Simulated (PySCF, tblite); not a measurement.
# C₂H₉BGeS: geometry, infrared bands and NMR shifts

What infrared bands and NMR shifts should C₂H₉BGeS (`CSB[CH2][GeH3]`) show?

Computed with tblite 0.8.0 and PySCF 2.14.0, with density-fitted response routines of our own, on a single molecule in the gas phase. Atoms count from 0, in the outputs and in this text.

## Step 1: Starting geometry

14 atoms, charge 0, multiplicity 1; geometry from: force field or distance geometry start.

Bonds of the start (Å): C0–S1 1.81, S1–B2 1.88, B2–C3 1.60, C3–Ge4 1.94, C0–H5 1.12, C0–H6 1.11, C0–H7 1.11, B2–H8 1.18, C3–H9 1.12, C3–H10 1.10, Ge4–H11 1.54, Ge4–H12 1.55, Ge4–H13 1.56.

## Step 2: Optimising the geometry with GFN2-xTB

Job settings and geometry (Å):

```
{"job": {"kind": "relax", "xc": "GFN2-xTB", "basis": "xTB"}, "charge": 0, "multiplicity": 1}
C      2.253500     0.340900    -0.567600
S      1.849100    -1.421400    -0.411800
B      0.290300    -1.129000     0.600300
C     -1.111000    -0.910900    -0.146600
Ge    -1.814500     0.841700     0.297800
H      1.435100     0.862800    -1.130500
H      2.367500     0.810400     0.431300
H      3.202100     0.456400    -1.123100
H      0.343000    -1.082500     1.777300
H     -1.830500    -1.695100     0.207300
H     -0.978700    -1.002400    -1.238000
H     -2.017700     0.956300     1.824600
H     -3.178100     1.042900    -0.416500
H     -0.810900     1.929400    -0.186600
```

On the command line:

```
OMP_NUM_THREADS=1 python probes_run.py task.json out
```

The driver reads the jobs from task.json and runs them one after another.

The log of the run:

```text
step      E/eV     max force
  0    -414.80390    1.670
  1    -414.91022    0.769
  2    -414.95977    0.377
  3    -414.97154    0.308
  4    -414.98776    0.288
  5    -414.99200    0.196
  6    -414.99605    0.176
  7    -414.99787    0.180
  8    -415.00018    0.128
  9    -415.00166    0.109
 10    -415.00296    0.081
 11    -415.00384    0.103
 12    -415.00466    0.092
 13    -415.00554    0.090
 14    -415.00644    0.093
 15    -415.00723    0.081
 16    -415.00800    0.075
 17    -415.00893    0.093
 18    -415.01015    0.123
 19    -415.01156    0.130
 20    -415.01297    0.098
 21    -415.01425    0.085
 22    -415.01556    0.101
 23    -415.01745    0.143
 24    -415.02118    0.279
 25    -415.02893    0.483
 26    -415.03795    0.537
 27    -415.05263    0.574
 28    -415.06760    0.511
 29    -415.10083    0.698
 30    -415.13375    0.903
 31    -415.20206    0.914
 32    -415.23893    0.952
 33    -415.29578    0.974
 34    -415.34920    0.512
 35    -415.38829    0.616
 36    -415.41376    0.355
 37    -415.42136    0.333
 38    -415.43105    0.361
 39    -415.44715    0.450
 40    -415.46046    0.417
 41    -415.47162    0.226
 42    -415.47924    0.222
 43    -415.48659    0.241
 44    -415.49439    0.300
 45    -415.50221    0.258
 46    -415.50861    0.186
 47    -415.51397    0.173
 48    -415.51946    0.207
 49    -415.52598    0.219
 50    -415.53323    0.232
 51    -415.54019    0.219
 52    -415.54656    0.210
 53    -415.55313    0.243
 54    -415.56043    0.309
 55    -415.56831    0.267
 56    -415.57725    0.266
 57    -415.58601    0.278
 58    -415.59343    0.238
 59    -415.59962    0.196
 60    -415.60308    0.114
 61    -415.60494    0.115
 62    -415.60640    0.118
 63    -415.60784    0.099
 64    -415.60885    0.069
 65    -415.60989    0.096
 66    -415.61129    0.092
 67    -415.61247    0.074
 68    -415.61352    0.063
 69    -415.61443    0.074
 70    -415.61538    0.080
 71    -415.61649    0.097
 72    -415.61777    0.097
 73    -415.61907    0.074
 74    -415.62035    0.078
 75    -415.62173    0.095
 76    -415.62329    0.097
 77    -415.62465    0.083
 78    -415.62555    0.075
 79    -415.62617    0.074
 80    -415.62689    0.082
 81    -415.62791    0.086
 82    -415.62901    0.080
 83    -415.62972    0.043
 84    -415.63006    0.039
 85    -415.63033    0.043
 86    -415.63081    0.057
 87    -415.63136    0.060
 88    -415.63179    0.040
 89    -415.63207    0.040
 90    -415.63238    0.045
 91    -415.63286    0.067
 92    -415.63356    0.083
 93    -415.63431    0.069
 94    -415.63495    0.069
 95    -415.63551    0.073
 96    -415.63641    0.096
 97    -415.63772    0.130
 98    -415.64026    0.109
 99    -415.64182    0.082
100    -415.63718    0.367
101    -415.64262    0.053
102    -415.64293    0.049
103    -415.64345    0.094
104    -415.64384    0.069
105    -415.64479    0.046
106    -415.64593    0.078
107    -415.64689    0.060
108    -415.64735    0.047
109    -415.64786    0.051
110    -415.64845    0.064
111    -415.64908    0.088
112    -415.65034    0.096
113    -415.65166    0.166
114    -415.65340    0.099
115    -415.65553    0.120
116    -415.65670    0.097
117    -415.65860    0.101
118    -415.66061    0.123
119    -415.66153    0.184
120    -415.66444    0.119
121    -415.66727    0.140
122    -415.66984    0.117
123    -415.67167    0.135
124    -415.67355    0.107
125    -415.67497    0.138
126    -415.67603    0.121
127    -415.67674    0.046
128    -415.67707    0.055
129    -415.67737    0.043
130    -415.67759    0.036
131    -415.67775    0.024
132    -415.67783    0.017
133    -415.67787    0.017
134    -415.67791    0.018
135    -415.67798    0.021
136    -415.67808    0.025
137    -415.67819    0.022
138    -415.67829    0.025
139    -415.67840    0.025
140    -415.67852    0.023
141    -415.67863    0.020
142    -415.67870    0.013
143    -415.67873    0.016
144    -415.67875    0.012
145    -415.67877    0.012
146    -415.67880    0.011
147    -415.67885    0.018
148    -415.67891    0.022
149    -415.67899    0.024
150    -415.67907    0.027
151    -415.67913    0.025
152    -415.67917    0.019
153    -415.67920    0.016
154    -415.67924    0.019
155    -415.67929    0.021
156    -415.67937    0.023
157    -415.67949    0.027
158    -415.67967    0.033
159    -415.67990    0.035
160    -415.68014    0.033
161    -415.68033    0.028
162    -415.68044    0.026
163    -415.68050    0.028
164    -415.68057    0.020
165    -415.68064    0.019
166    -415.68072    0.019
167    -415.68078    0.020
168    -415.68083    0.015
169    -415.68086    0.012
170    -415.68088    0.010
171    -415.68090    0.008
```

Step by step: (not every step is listed)

```
step  energy from step 0 (eV)  largest force (eV/Å)
   0                   0.0000                1.6695
   1                  -0.1063                0.7687
   2                  -0.1559                0.3769
   3                  -0.1676                0.3083
   4                  -0.1839                0.2876
   5                  -0.1881                0.1962
   6                  -0.1922                0.1756
   7                  -0.1940                0.1795
   8                  -0.1963                0.1281
  23                  -0.2135                0.1433
  38                  -0.6272                0.3613
  53                  -0.7492                0.2434
  68                  -0.8096                0.0629
  83                  -0.8258                0.0434
  98                  -0.8364                0.1085
 113                  -0.8478                0.1664
 128                  -0.8732                0.0545
 143                  -0.8748                0.0162
 158                  -0.8758                0.0326
 166                  -0.8768                0.0190
 167                  -0.8769                0.0200
 168                  -0.8769                0.0151
 169                  -0.8770                0.0121
 170                  -0.8770                0.0102
 171                  -0.8770                0.0083
```

Close pairs (by a distance rule), those that changed most:

```
   bond  before (Å)  after (Å)  change (Å)
  S1–B2       1.881      1.761      -0.120
Ge4–H13       1.557      1.500      -0.058
Ge4–H12       1.552      1.501      -0.051
Ge4–H11       1.545      1.494      -0.051
 C3–Ge4       1.940      1.983      +0.043
  B2–C3       1.603      1.563      -0.040
  C0–H5       1.122      1.086      -0.036
  C3–H9       1.122      1.092      -0.029
```

The end geometry stands in the next job.

## Step 3: Vibrational analysis with GFN2-xTB

Job settings and geometry (Å):

```
{"job": {"kind": "ir", "xc": "GFN2-xTB", "basis": "xTB"}, "charge": 0, "multiplicity": 1}
C      2.016460     0.293894    -0.864132
S      1.959195    -0.764887     0.625359
B      0.276204    -1.258032     0.786563
C     -0.871233    -0.777239    -0.158787
Ge    -1.659498     0.908551     0.527471
H      1.810349    -0.306518    -1.744872
H      1.295660     1.101548    -0.770642
H      3.021089     0.698260    -0.922993
H      0.063431    -1.945047     1.709722
H     -1.690772    -1.498230    -0.192873
H     -0.562445    -0.588141    -1.188828
H     -2.262577     0.739490     1.883612
H     -2.741935     1.378719    -0.400503
H     -0.654604     2.017161     0.629000
```

The log of the run:

```text
mode    cm-1     km/mol
  1      68.6      0.39
  2      92.5      2.75
  3     102.4      0.13
  4     155.7      0.04
  5     222.1      0.03
  6     250.8      0.70
  7     360.9      3.31
  8     463.8     40.29
  9     495.1     45.81
 10     562.1     27.45
 11     683.4     10.08
 12     708.4     86.58
 13     728.0     37.13
 14     785.0    469.06
 15     807.3    136.80
 16     859.2     75.62
 17     864.4    137.56
 18     934.1      3.94
 19     939.8     11.58
 20     967.2     17.17
 21    1037.3     31.52
 22    1089.6     96.81
 23    1136.4    194.57
 24    1311.3      1.58
 25    1436.0      2.53
 26    1455.7      3.10
 27    1459.0      4.80
 28    1955.4    159.11
 29    2037.3    516.47
 30    2075.4    417.24
 31    2650.2    102.66
 32    2943.9     41.81
 33    2955.5     18.24
 34    3017.6      6.16
 35    3035.2      7.34
 36    3064.3      3.06
```

The strongest bands and the atoms that carry them (share of the mass-weighted mode):

```
cm⁻¹  km/mol                                atoms
 785   469.1         H12 33 %, H11 31 %, H13 31 %
 807   136.8  B2 24 %, H10 14 %, H9 14 %, C3 12 %
 864   137.6         H11 50 %, H13 32 %, H12 15 %
1136   194.6            B2 44 %, H8 30 %, H9 10 %
1955   159.1         H12 49 %, H13 35 %, H11 15 %
2037   516.5                   H13 55 %, H12 43 %
2075   417.2                             H11 83 %
2650   102.7                              H8 92 %
```

## Step 4: NMR shieldings: PBE0/pcSseg-1

Settings changed since step 3:

```diff
@@ -1,2 +1,2 @@
-{"job": {"kind": "ir", "xc": "GFN2-xTB", "basis": "xTB"}, "charge": 0, "multiplicity": 1}
+{"job": {"kind": "nmr", "xc": "PBE0", "basis": "pcSseg-1"}, "charge": 0, "multiplicity": 1}
 C      2.016460     0.293894    -0.864132
```

Method: GIAO PBE0/pcSseg-1 NMR shielding, non-relativistic, gas phase.

The log of the run:

```text
coarse grid: 51520 points
cycle   1  E = -2580.8349403181  dE = -4.247e-01  |g| = 8.893e-01  |ddm| = 3.341e+00
cycle   2  E = -2580.8126658271  dE =  2.227e-02  |g| = 8.994e-01  |ddm| = 9.478e-01
cycle   3  E = -2580.8989567122  dE = -8.629e-02  |g| = 9.594e-02  |ddm| = 5.856e-01
cycle   4  E = -2580.9004868088  dE = -1.530e-03  |g| = 3.978e-02  |ddm| = 1.240e-01
cycle   5  E = -2580.9009187713  dE = -4.320e-04  |g| = 5.782e-03  |ddm| = 4.657e-02
cycle   6  E = -2580.9009269410  dE = -8.170e-06  |g| = 1.226e-03  |ddm| = 7.899e-03
final grid: 106760 points
cycle   7  E = -2580.9009812779  dE =  8.235e-09  |g| = 1.283e-03  |ddm| = 3.518e-03
cycle   8  E = -2580.9009809775  dE =  3.005e-07  |g| = 1.625e-03  |ddm| = 3.406e-03
cycle   9  E = -2580.9009817949  dE = -8.174e-07  |g| = 1.732e-04  |ddm| = 1.853e-03
cycle  10  E = -2580.9009818029  dE = -8.056e-09  |g| = 2.510e-05  |ddm| = 2.060e-04
cycle  11  E = -2580.9009818031  dE = -1.478e-10  |g| = 3.870e-06  |ddm| = 2.249e-05
converged SCF energy = -2580.9009818031

GIAO shielding tensors (ppm)
atom      isotropic    diamagn.    paramagn.     s11        s22        s33       span
  0 C      170.484     252.606     -82.122    160.546    165.978    184.927     24.381
  1 S      429.332    1057.850    -628.518    179.277    538.908    569.810    390.532
  2 B       34.395     193.319    -158.924    -37.437     17.004    123.618    161.055
  3 C      178.857     255.116     -76.259    154.580    182.638    199.353     44.773
  4 Ge    1574.226    2755.978   -1181.752   1491.282   1543.475   1687.922    196.640
  5 H       29.473      31.143      -1.670     25.267     27.001     36.151     10.884
  6 H       29.357      32.913      -3.555     23.383     29.874     34.815     11.432
  7 H       29.576      29.363       0.213     24.247     27.083     37.399     13.151
  8 H       24.780      29.406      -4.625     21.946     25.518     26.877      4.930
  9 H       30.323      30.433      -0.110     25.276     27.226     38.468     13.192
 10 H       30.461      33.649      -3.188     25.751     29.333     36.299     10.548
 11 H       28.180      29.186      -1.006     21.545     22.823     40.171     18.627
 12 H       27.910      29.018      -1.108     21.410     22.277     40.044     18.634
 13 H       28.344      29.872      -1.527     20.980     24.940     39.114     18.134
```

It took 39 s on 1 thread of Arm Neoverse N1, shared host; peak memory 0.81 GiB.

The references, computed at this level on geometries of the same kind, shield at (ppm): ¹H TMS 31.72, ¹³C TMS 186.9, ¹¹B BF3·OEt2 100.1, ³³S CS2 504, ⁷³Ge GeMe4 1331. Their shielding less the atom's gives the shift. The references are single molecules in the gas phase. Atoms listed in one row are averaged.

```
        atoms                                environment  σ (ppm)  δ (ppm)
           C0                  methyl carbon bonded to S    170.5     16.4
           C3                 sp3 CH2 bonded to B and Ge    178.9      8.1
           H8         hydrogen on a boron bonded to C, S    24.78     6.94
H11, H12, H13        hydrogen on a germanium bonded to C    28.14     3.57
   H5, H6, H7    hydrogen on a methyl carbon bonded to S    29.47     2.25
      H9, H10  hydrogen on an sp3 CH2 bonded to B and Ge    30.39     1.32
           S1                      sulfur bonded to C, B      429       74
           B2                    boron bonded to C, S, H     34.4     65.7
          Ge4                 germanium bonded to C, 3 H     1574     -243
```

The run also stored atomic charges by several schemes (e):

```
atoms  Mulliken    IAO  Hirshfeld  ESP fit
   C0     -0.40  -0.50      -0.11    -0.25
   S1     -0.14   0.15      -0.01    -0.21
   B2      0.20  -0.08       0.07     0.17
   C3     -0.68  -0.62      -0.22    -0.32
  Ge4      0.19   0.50       0.32     0.24
```

Mayer bond orders: C0–S1 1.00, S1–B2 1.31, B2–C3 1.00, C3–Ge4 0.94.

## Step 5: Outcome

| quantity | value |
| --- | --- |
| strongest single infrared mode (GFN2-xTB) | 2037 cm⁻¹, 516 km/mol |
| zero-point energy (GFN2-xTB) | 62.5 kcal/mol |
| ¹³C shifts against TMS (PBE0/pcSseg-1) | 16.4, 8.1 ppm |
| ¹H shifts against TMS (PBE0/pcSseg-1, means over atoms taken as alike) | 6.94, 3.57, 2.25, 1.32 ppm |
| ³³S shifts against CS2 (PBE0/pcSseg-1) | 74 ppm |
| ¹¹B shifts against BF3·OEt2 (PBE0/pcSseg-1) | 65.7 ppm |
| ⁷³Ge shifts against GeMe4 (PBE0/pcSseg-1) | -243 ppm |

**Reading.** The optimisation took 171 steps and gained 0.877 eV; among the close pairs (by a distance rule), S1–B2 changed most, from 1.881 to 1.761 Å. All 36 modes are real, so the xTB geometry is a minimum. The strongest single mode, at 2037 cm⁻¹, moves mainly H13 and H12. GFN2-xTB is a fitted tight-binding method: band positions and strengths are rough. Its intensities can rank the bands wrongly. At PBE0/pcSseg-1: The widest tensor belongs to S1: span 391 ppm, with a paramagnetic part of -629 ppm. Spin-orbit coupling is left out, which matters for shieldings and couplings at and beside the heavy atoms.
